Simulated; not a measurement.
# Cu2Si: a closer look at a trial structure, part 3 of 3

The task, for Cu2Si: see whether it has a gap, which orbitals make up the states near it and how charge is shared, tighten the relaxation and compute its phonons.

DFT PBE, scalar-relativistic, plane waves, PAW. The steps go on from the part before.

## Step 7: Force constants and dispersion

File input.yaml:

```yaml
crystal:
  lattice:
    - [3.8412352792, -2.1938042895, -0.0010219421]
    - [3.8412352792, 2.1938042895, -0.0010219421]
    - [-2.7475866907, 0.0, 4.4064641665]
  atoms:
    - { symbol: Si, position: [0.9104577346, 0.0895422654, 0.75] }
    - { symbol: Si, position: [0.0895422654, 0.9104577346, 0.25] }
    - { symbol: Cu, position: [0.4237108005, 0.2425241072, 0.2487978346] }
    - { symbol: Cu, position: [0.2425241072, 0.4237108005, 0.7487978346] }
    - { symbol: Cu, position: [0.7574758928, 0.5762891995, 0.2512021654] }
    - { symbol: Cu, position: [0.5762891995, 0.7574758928, 0.7512021654] }
basis:
  ecutwfc: 420
kpoints:
  mp_grid: { grid: [10, 10, 8] }
hamiltonian:
  xc: pbe
scf:
  occupations: { method: fermi_dirac, width: 0.15 }
output:
  eigenvalues: true
phonons:
  method: dfpt
  eigenvectors: true
  qmesh: [2, 2, 2]
  temperatures: { t_max: 1000, t_step: 100 }
  qpath:
    path:
      - [[0.0, 0.0, 0.0], [-0.36328611, 0.36328611, 0.0]]
      - [[-0.63671389, -0.36328611, 0.0], [-0.5, -0.5, 0.0], [0.0, 0.0, 0.0], [-0.5, -0.5, 0.5], [-0.7254285, -0.2745715, 0.5]]
      - [[-0.2745715, 0.2745715, 0.5], [0.0, 0.0, 0.5], [0.0, 0.0, 0.0]]
      - [[-0.5, 0.0, 0.5], [0.0, 0.0, 0.0], [-0.5, 0.0, 0.0]]
    npoints: 8
```

Run with:

```sh
$ dft run input.yaml --threads 4 --pin off --max-ram 8192MiB --backend cpu --events-out ev --progress --plain --runs-dir out
```

The program printed:

```text
Warning: phonons: the dynamical matrix that this run interpolates holds no multipole term above the dipole-dipole one, and a site of this crystal is no centre of inversion, so its interpolated transverse optical and acoustic branches and sound speeds can stay off near Gamma, and the density of states and the thermodynamics with them. What a run solves at a wave vector of phonons.qpoints, Gamma apart, where the deck admits one, is free of this, and under fd what a larger phonons.supercell samples
Warning: RAYON_NUM_THREADS=4 ignored (pool sized by the plan → 4); use --threads N
band count auto-derived: 52 (N_el = 84.0; filled up to band 42; 51 by the electrons, moments and atoms)
Engine: dft, aarch64-unknown-linux-gnu
Pseudopotentials: kind: paw
Pseudopotential: Si, paw, valence charge 4, recommended cutoff 420 eV (normal), Si.paw
Pseudopotential: Cu, paw, valence charge 19, recommended cutoff 420 eV (normal), Cu.paw
Functional definition: PBE
  parameter kappa = 0.804
  parameter beta = 0.06672455060314922
  exchange = pbe_x(kappa = kappa, mu = beta*pi^2/3)
  correlation = pbe_c(beta = beta)
Crystal: 6 atoms, lattice volume = 74.254 Å³
Basis set: ecut = 420 eV, 1467 PW (Γ), exchange–correlation on 60×60×72 points (8 copies of the dense FFT grid, shifted against one another)
Bands: 52, of which v1, the nominal top of the filled ones, is band 42 counted from 1 (41 counted from 0)
Symmetry: 4 space group operations
k-points: 227 of 800
Non-local potential: Si, projectors of the file, l = 0: 2, l = 1: 2, l = 2: 2
Non-local potential: Cu, projectors of the file, l = 0: 3, l = 1: 2, l = 2: 3, l = 3: 1
PAW form: soft (Blöchl's): semilocal exchange-correlation on the pseudo side does not see the compensation charge
PAW one-centre angular grid: Si, 110 points (default); XC on 64 Gauss nodes
PAW one-centre angular grid: Cu, 590 points (default); XC on 64 Gauss nodes
Initial density: superposition of atomic densities (neutral atoms: chi_scale 0, normalization atom), corrected by the library's trained network
Initial wavefunctions: pseudopotential atomic-orbital guess
Functional: x = pbe(κ = 0.804, μ = 0.2195149727645171), c = pbe(β = 0.06672455060314922)
SCF iter   1: F=—  HF=-27772.360724 eV  |F-HF|=—  |Δ(HF+E_count)|=         —  Δρ=2.88e-3  dr2=3.56e-3  ethr=1.77e-3  ⟨swp⟩=6.3  Hψ=43233  notcnv=0  defer=73
preconditioner: auto → Kerker (q_TF=auto, 2.785 Å⁻¹)  [metal: Δε(μ)=0.004 eV  Ē_g=8.999 eV  σ=0.150 eV  W_gap=0.01  n_scr=20 (ndim 8)  ℏωp=31.1 eV  f_vac=0.000  D(μ)=1.61/eV (n_scr^D=14)]
SCF iter   2: F=—  HF=-27772.361101 eV  |F-HF|=—  |Δ(HF+E_count)|=   3.77e-4  Δρ=1.32e-3  dr2=8.82e-4  ethr=4.24e-6  ⟨swp⟩=2.5  Hψ=21615  notcnv=0  defer=74
SCF iter   3: F=—  HF=-27772.361122 eV  |F-HF|=—  |Δ(HF+E_count)|=   2.04e-5  Δρ=6.21e-4  dr2=2.35e-4  ethr=1.05e-6  ⟨swp⟩=1.9  Hψ=16751  notcnv=0  defer=74
SCF iter   4: F=—  HF=-27772.361098 eV  |F-HF|=—  |Δ(HF+E_count)|=   2.38e-5  Δρ=1.93e-4  dr2=1.38e-5  ethr=2.80e-7  ⟨swp⟩=2.0  Hψ=15980  notcnv=0  defer=74
SCF iter   5: F=—  HF=-27772.361106 eV  |F-HF|=—  |Δ(HF+E_count)|=   8.33e-6  Δρ=7.59e-5  dr2=4.03e-6  ethr=1.65e-8  ⟨swp⟩=2.0  Hψ=16954  notcnv=0  defer=74
SCF iter   6: F=—  HF=-27772.361104 eV  |F-HF|=—  |Δ(HF+E_count)|=   2.44e-6  Δρ=1.51e-5  dr2=2.05e-7  ethr=4.80e-9  ⟨swp⟩=2.0  Hψ=16544  notcnv=0  defer=74
SCF iter   7: F=—  HF=-27772.361104 eV  |F-HF|=—  |Δ(HF+E_count)|=   5.81e-9  Δρ=8.32e-6  dr2=4.20e-8  ethr=2.44e-10  ⟨swp⟩=2.1  Hψ=17470  notcnv=0  defer=74
SCF iter   8: F=—  HF=-27772.361104 eV  |F-HF|=—  |Δ(HF+E_count)|=   6.66e-9  Δρ=1.33e-6  dr2=1.45e-9  ethr=5.00e-11  ⟨swp⟩=1.7  Hψ=12812  notcnv=0  defer=74
SCF iter   9: F=—  HF=-27772.361104 eV  |F-HF|=—  |Δ(HF+E_count)|=  2.98e-10  Δρ=1.58e-7  dr2=2.15e-11  ethr=1.73e-12  ⟨swp⟩=2.1  Hψ=17023  notcnv=0  defer=74
SCF iter  10: F=-27772.361104 eV  HF=-27772.361104 eV  |F-HF|=1.09e-11  |Δ(HF+E_count)|=  7.28e-12  Δρ=4.24e-8  dr2=1.23e-12  ethr=1.00e-12  ⟨swp⟩=8.6  Hψ=56849  notcnv=0
SCF 1 converged in 10 iterations: F = -27772.361104 eV  dr2 = 1.23e-12
Initial density: read from a saved state, or passed on in memory by an earlier SCF of this step, an earlier step, the calling program or the single point that the run made first
iter 1 solved again at ethr=2.03e-7 eV; its pass at ethr=3.10e-3 eV (dr2=1.71e-4 eV) is discarded
SCF iter   1: F=—  HF=-27772.361105 eV  |F-HF|=—  |Δ(HF+E_count)|=         —  Δρ=4.54e-7  dr2=6.32e-11  ethr=2.03e-7  ⟨swp⟩=3.0  Hψ=69101  notcnv=0
eigensolver tolerance schedule: the retry pair's looser diagonalisation over-reported the residual by 2702354.13 of it (diagonalisation noise at an unbounded share of the residual, at the tolerance the schedule requests for it); recorded, not acted on — ethr = c·dr2/N_el stays at c = 1.0e-1
preconditioner: auto → Kerker (q_TF=auto, 2.785 Å⁻¹)  [metal: Δε(μ)=0.003 eV  Ē_g=9.015 eV  σ=0.150 eV  W_gap=0.01  n_scr=20 (ndim 8)  ℏωp=31.1 eV  f_vac=0.000  D(μ)=1.61/eV (n_scr^D=14)]
SCF iter   2: F=—  HF=-27772.361104 eV  |F-HF|=—  |Δ(HF+E_count)|=   1.77e-6  Δρ=4.03e-7  dr2=5.73e-11  ethr=1.00e-12  ⟨swp⟩=3.3  Hψ=31669  notcnv=0
SCF iter   3: F=—  HF=-27772.361104 eV  |F-HF|=—  |Δ(HF+E_count)|=  7.28e-12  Δρ=1.91e-7  dr2=1.24e-11  ethr=1.00e-12  ⟨swp⟩=1.0  Hψ=11804  notcnv=0
iter 4 did not close the SCF: its close was put off for the readings that it lacked (scf_convergence_deferred on its scf_iter line)
SCF iter   4: F=-27772.361104 eV  HF=-27772.361104 eV  |F-HF|=3.64e-12  |Δ(HF+E_count)|=    0.00e0  Δρ=1.11e-7  dr2=4.25e-12  ethr=1.00e-12  ⟨swp⟩=1.0  Hψ=11804  notcnv=0
iter 5 did not close the SCF: its close was put off for the readings that it lacked (scf_convergence_deferred on its scf_iter line)
SCF iter   5: F=-27772.361104 eV  HF=-27772.361104 eV  |F-HF|=7.28e-12  |Δ(HF+E_count)|=    0.00e0  Δρ=1.36e-8  dr2=1.07e-13  ethr=1.00e-12  ⟨swp⟩=1.0  Hψ=11804  notcnv=0
iter 6 did not close the SCF: its close was put off for the readings that it lacked (scf_convergence_deferred on its scf_iter line)
SCF iter   6: F=-27772.361104 eV  HF=-27772.361104 eV  |F-HF|=3.64e-12  |Δ(HF+E_count)|=  3.64e-12  Δρ=2.89e-9  dr2=5.37e-15  ethr=1.00e-12  ⟨swp⟩=1.0  Hψ=11804  notcnv=0
iter 7 did not close the SCF: its close was put off for the readings that it lacked (scf_convergence_deferred on its scf_iter line)
SCF iter   7: F=-27772.361104 eV  HF=-27772.361104 eV  |F-HF|=7.28e-12  |Δ(HF+E_count)|=  3.64e-12  Δρ=1.93e-9  dr2=1.34e-15  ethr=1.00e-12  ⟨swp⟩=1.0  Hψ=11804  notcnv=0
SCF iter   8: F=-27772.361104 eV  HF=-27772.361104 eV  |F-HF|=7.28e-12  |Δ(HF+E_count)|=  7.28e-12  Δρ=1.92e-10  dr2=4.09e-17  ethr=1.00e-12  ⟨swp⟩=1.0  Hψ=24534  notcnv=0
SCF 2 converged in 8 iterations: F = -27772.361104 eV  dr2 = 4.09e-17
phonons: the bands overlap, so this run is a metal and interpolates without the dipole-dipole term. If the crystal is really an insulator or semiconductor, its LO-TO splitting is missing
NSCF: frozen V_eff on 227 k-points
NSCF: frozen V_eff on 404 k-points
DFPT response loops at q = (0, 0, 0) (fractional): preconditioner auto → Kerker (q_TF=auto, 2.785 Å⁻¹) (partly filled bands, converged f_vac=0.000); β = 1.00, the filter's whole step (`scf.mixing.beta` (0.50) is not read by the response loops under this deck's `scf.mixing.preconditioner`; to damp them name `kerker` or `kerker_dos`, under which they read `scf.mixing.beta`, and type it under 1.00, their step now; both keys bind the ground state too); Broyden in place of MSR1
NSCF: frozen V_eff on 808 k-points
DFPT response loops at q = (0, 0, -0.5) (fractional): mixed as the last ones told, above
NSCF: frozen V_eff on 808 k-points
DFPT response loops at q = (0, -0.5, 0) (fractional): mixed as the last ones told, above
NSCF: frozen V_eff on 808 k-points
DFPT response loops at q = (0, -0.5, -0.5) (fractional): mixed as the last ones told, above
NSCF: frozen V_eff on 808 k-points
DFPT response loops at q = (-0.5, -0.5, 0) (fractional): mixed as the last ones told, above
NSCF: frozen V_eff on 808 k-points
DFPT response loops at q = (-0.5, -0.5, -0.5) (fractional): mixed as the last ones told, above
SCF converged after 10 iterations
Free energy (F): -27772.361104 eV
Harris-Foulkes:  -27772.361104 eV  (|F-HF|=1.09e-11)
Internal energy: -27772.242328 eV  (E = F + TS)
E sigma→0 (E₀):  -27772.301716 eV
Entropy (-TS):   -0.118776 eV (-19.796 meV/atom)
Fermi energy:    15.377491 eV
--- Per-component energies (eV) ---
  E_band       = -1529.635786
  E_kinetic    = 1281.999633
  E_local      = -19184.686676  (includes V_loc(G=0)·N_el)
  E_nonlocal   = 1607.982618
  E_hartree    = 8566.728927
  E_xc         = -471.151629
  E_vxc        = -559.360710  (∫ρ·V_xc dr)
  E_paw        = -7674.897355  (= ΣΔE_a)
  E_vpaw       = -1809.029714  (= ΣTr[D̂ρ^β])
  E_aug_tail   = 0.001136  (compensation charges beyond the density's cutoff)
  E_ewald      = -11898.218982
  E_smearing   = -0.118776  (= −TS)
  E_closure    = 0.000000  (closes the sum)
  Σ components = -27772.361104   (vs F -27772.361104, Δ=0.00e0)
--- Band table (eV; the first three rows and the last of 227) ---
  k-point 0: bands = ["-98.0074", "-98.0023", "-97.9983", "-97.9969", "-55.4282", "-55.4267", "-55.4089", "-55.4068", "-55.3860", "-55.3786", "-55.3689", "-55.3564", "-55.3542", "-55.3304", "-55.3123", "-55.3074", "2.8328", "8.0300", "9.6641", "10.2339", "10.3975", "10.4103", "10.4725", "10.7696", "10.8907", "11.2604", "11.3857", "11.5043", "11.5371", "11.5754", "11.6591", "11.8928", "11.9512", "11.9699", "12.1739", "12.4196", "12.6155", "12.7854", "13.8905", "15.3792", "15.4025", "15.5870", "15.6110", "15.9095", "16.4711", "17.7434", "17.8437", "18.2969", "18.4128", "20.0424", "20.4083", "24.8461"]
  k-point 1: bands = ["-98.0072", "-98.0025", "-97.9983", "-97.9970", "-55.4282", "-55.4268", "-55.4088", "-55.4069", "-55.3856", "-55.3787", "-55.3678", "-55.3567", "-55.3529", "-55.3301", "-55.3131", "-55.3092", "2.9498", "7.5609", "9.7938", "10.1197", "10.1579", "10.5597", "10.6033", "10.8241", "10.9840", "11.1971", "11.3882", "11.4743", "11.4895", "11.6502", "11.6691", "11.8067", "11.8935", "12.1127", "12.1146", "12.4582", "12.6147", "12.7659", "14.1784", "15.1480", "15.2596", "15.6474", "15.7639", "16.0949", "16.6171", "17.1640", "17.9968", "18.4368", "19.0154", "20.5118", "20.7689", "23.3955"]
  k-point 2: bands = ["-98.0066", "-98.0030", "-97.9981", "-97.9971", "-55.4282", "-55.4272", "-55.4085", "-55.4072", "-55.3844", "-55.3789", "-55.3653", "-55.3575", "-55.3488", "-55.3293", "-55.3155", "-55.3142", "3.2977", "6.6014", "9.9005", "9.9388", "10.0828", "10.5857", "10.6751", "10.9041", "11.1138", "11.1619", "11.3212", "11.4974", "11.5568", "11.6475", "11.7092", "11.7129", "11.8149", "12.0795", "12.2678", "12.4946", "12.6144", "12.7143", "14.6172", "14.8215", "15.2984", "15.4248", "15.8841", "16.5359", "16.5608", "17.3710", "18.3555", "18.9999", "19.7498", "21.2823", "21.5673", "22.2014"]
  k-point 226: bands = ["-98.0033", "-98.0033", "-97.9991", "-97.9991", "-55.4310", "-55.4310", "-55.3944", "-55.3944", "-55.3877", "-55.3877", "-55.3653", "-55.3653", "-55.3431", "-55.3431", "-55.3110", "-55.3110", "5.2224", "5.2224", "9.4507", "9.4507", "10.2679", "10.2679", "10.6442", "10.6442", "11.1541", "11.1541", "11.2354", "11.2354", "11.7572", "11.7572", "12.1432", "12.1432", "12.1948", "12.1948", "12.3411", "12.3411", "12.5955", "12.5955", "12.8387", "12.8387", "13.9033", "13.9033", "16.2307", "16.2307", "16.8458", "16.8458", "22.0002", "22.0002", "22.2423", "22.2423", "25.0757", "25.0757"]
--- Phonons (Γ-DFPT): 6 representative perturbations + reference (Σ response iterations 22) ---
  ASR residual: 4.363e-4 → 0.000e0 eV/Å²; symmetrization residual: 3.303e-6 eV/Å²
  ASR residual per site (eV/Å²): 5.04e-5 5.04e-5 4.36e-4 4.36e-4 4.36e-4 4.36e-4
  Γ frequencies (cm⁻¹): 0.00 0.00 0.00 82.09 93.35 96.59 143.58 149.29 149.54 190.65 191.98 194.97 212.34 238.13 242.97 248.72 258.08 263.03
--- Phonons (arbitrary-q DFPT): 6 irreducible q on the 2×2×2 mesh ---
  q = [0.0000, 0.0000, 0.0000] (star 1, of the zone-centre solve; hermiticity 1.07e-6, symmetrization 1.43e-12): -0.00 -0.00 -0.00 82.09 93.35 96.59 143.58 149.29 149.54 190.65 191.98 194.97 212.34 238.13 242.97 248.72 258.08 263.03
  q = [0.0000, 0.0000, -0.5000] (star 1, 6 solved perturbations in 1893 linear systems a pass and spin channel, the states on 404 of 800 k-point pairs; hermiticity 8.49e-6, symmetrization 4.25e-6): 70.91 70.91 73.11 73.11 118.80 118.80 129.24 129.24 183.34 183.34 192.82 192.82 204.95 204.95 241.91 241.91 260.96 260.96
  q = [0.0000, -0.5000, 0.0000] (star 2, 9 solved perturbations on 404 of 800 k-point pairs; hermiticity 5.97e-7, symmetrization 2.82e-13): 63.33 75.69 93.15 108.04 118.57 129.73 134.53 145.60 151.51 167.39 172.21 185.19 198.23 210.59 267.52 268.69 282.85 286.53
  q = [0.0000, -0.5000, -0.5000] (star 2, 9 solved perturbations on 404 of 800 k-point pairs; hermiticity 3.89e-5, symmetrization 1.27e-5): 76.75 90.47 97.69 98.98 113.08 130.06 131.26 157.90 167.61 168.14 173.60 180.38 204.73 214.85 253.87 268.85 284.50 287.54
  q = [-0.5000, -0.5000, 0.0000] (star 1, 6 solved perturbations in 1893 linear systems a pass and spin channel, the states on 404 of 800 k-point pairs; hermiticity 6.51e-7, symmetrization 1.73e-12): 87.54 88.91 97.81 128.48 130.06 131.51 133.08 136.22 137.88 165.42 172.04 182.58 189.49 191.63 270.90 281.53 285.56 293.76
  q = [-0.5000, -0.5000, -0.5000] (star 1, 6 solved perturbations in 1893 linear systems a pass and spin channel, the states on 404 of 800 k-point pairs; hermiticity 1.05e-5, symmetrization 5.26e-6): 69.54 69.54 91.54 91.54 130.34 130.34 139.43 139.43 171.64 171.64 177.74 177.74 213.96 213.96 262.67 262.67 282.73 282.73
  sum rule: each row above includes the acoustic sum rule's correction from the zone centre's row sums; it moved no ω² by more than (1.39 cm⁻¹)²
  mesh force constants: q→R imaginary residual 4.81e-18; ASR residual 4.363e-4 → 0.000e0 eV/Å²; symmetrization residual 5.329e-15 eV/Å²
  interpolated dispersion: 76 rows × 18 modes
  density of states and harmonic sums: on the 18×18×14 q-mesh, interpolated from the force constants of a 2×2×2 supercell (no non-analytic term)
  largest difference from the sums on the solved wave vectors: F 9.30e-2 eV, S 1.25e-4 and C_V 3.23e-5 eV/K
  zero-point energy: 0.188445 eV/cell   skipped modes (ω ≤ 0): 3   left out of the sums: 3.67e-5 of the cell's modes: C_V's classical limit lies that fraction below 3 k_B per atom; for a crystal, a wire or a layer, F and S can be off by more, and a phonons.interpolated_qmesh denser along its periods is the remedy for the sampling
```

It took 28 min on 4 threads of Arm Neoverse V2, shared host; peak memory 4.1 GiB.

From phbands.tsv, interpolated from the 2×2×2 mesh, the frequencies at the labelled points (cm⁻¹; i: imaginary):

```
point                                                           frequencies
    C  78 84 98 107 130 133 136 143 150 156 162 197 206 214 261 279 283 289
   C2  78 84 98 107 130 133 136 143 150 156 162 197 206 214 261 279 283 289
   Y2  88 89 98 128 130 132 133 136 138 165 172 183 190 192 271 282 286 294
   M2   70 70 92 92 130 130 139 139 172 172 178 178 214 214 263 263 283 283
    D   76 76 95 95 120 120 142 142 166 166 185 185 216 216 257 257 287 287
   D2   76 76 95 95 120 120 142 142 166 166 185 185 216 216 257 257 287 287
    A   71 71 73 73 119 119 129 129 183 183 193 193 205 205 242 242 261 261
   L2   77 90 98 99 113 130 131 158 168 168 174 180 205 215 254 269 284 288
   V2  63 76 93 108 119 130 134 146 152 167 172 185 198 211 268 269 283 286
```

Phonon density of states in bins of 10 cm⁻¹:

bin centre (cm⁻¹), share of modes (%) and a bar:
```
        5        0.0 
       15        0.1 
       25        0.2 #
       35        0.4 ##
       45        0.7 ###
       55        1.3 #####
       65        2.5 ###########
       75        4.3 ##################
       85        4.5 ###################
       95        6.0 #########################
      105        3.9 ################
      115        3.5 ###############
      125        4.7 ####################
      135        5.9 #########################
      145        6.0 #########################
      155        4.1 ##################
      165        5.6 ########################
      175        5.6 ########################
      185        5.9 #########################
      195        4.4 ##################
      205        3.3 ##############
      215        2.9 ############
      225        1.4 ######
      235        0.8 ###
      245        1.3 #####
      255        3.2 #############
      265        7.1 ##############################
      275        5.3 #######################
      285        4.4 ###################
      295        0.9 ####
```

phthermo.tsv, divided by the number of atoms:

```
T (K)  F_vib (meV)  S (k_B)  C_V (k_B)
    0         31.4     0.00       0.00
  100         27.4     1.31       1.88
  200          8.8     2.90       2.62
  300        -21.2     4.01       2.82
  400        -59.5     4.83       2.90
  500       -104.0     5.48       2.93
  600       -153.7     6.02       2.95
  700       -207.6     6.48       2.97
  800       -265.1     6.87       2.97
  900       -325.9     7.22       2.98
 1000       -389.5     7.54       2.98
```

## Step 8: Results

What follows sums up all 3 parts.

| quantity | value |
| --- | --- |
| gap | none (metal) |
| states at the Fermi level | 1.43 per eV per cell |
| Bader charges | Si +0.03, Cu -0.02 e |
| highest frequency on the q mesh | 294 cm⁻¹ |
| zero-point energy | 31.4 meV/atom |
| S and C_V at 300 K | 4.01 and 2.82 k_B/atom |

**Reading.** It comes out metallic. Of the projected weight within 0.25 eV of the Fermi level, the largest part is Si 3p (47 %) and Cu 3d (27 %). The projections leave out shells that the potentials don't hold, such as empty d states. Charge transfer between the atoms is small (Bader charges up to 0.0 e). No mode on the 2×2×2 mesh is imaginary. The q mesh is coarse, so values between its points are rough. At 300 K the heat capacity has reached 94 % of the Dulong–Petit value, so most modes are already excited. In a metal such response values depend on mesh and smearing, which were not converged here.
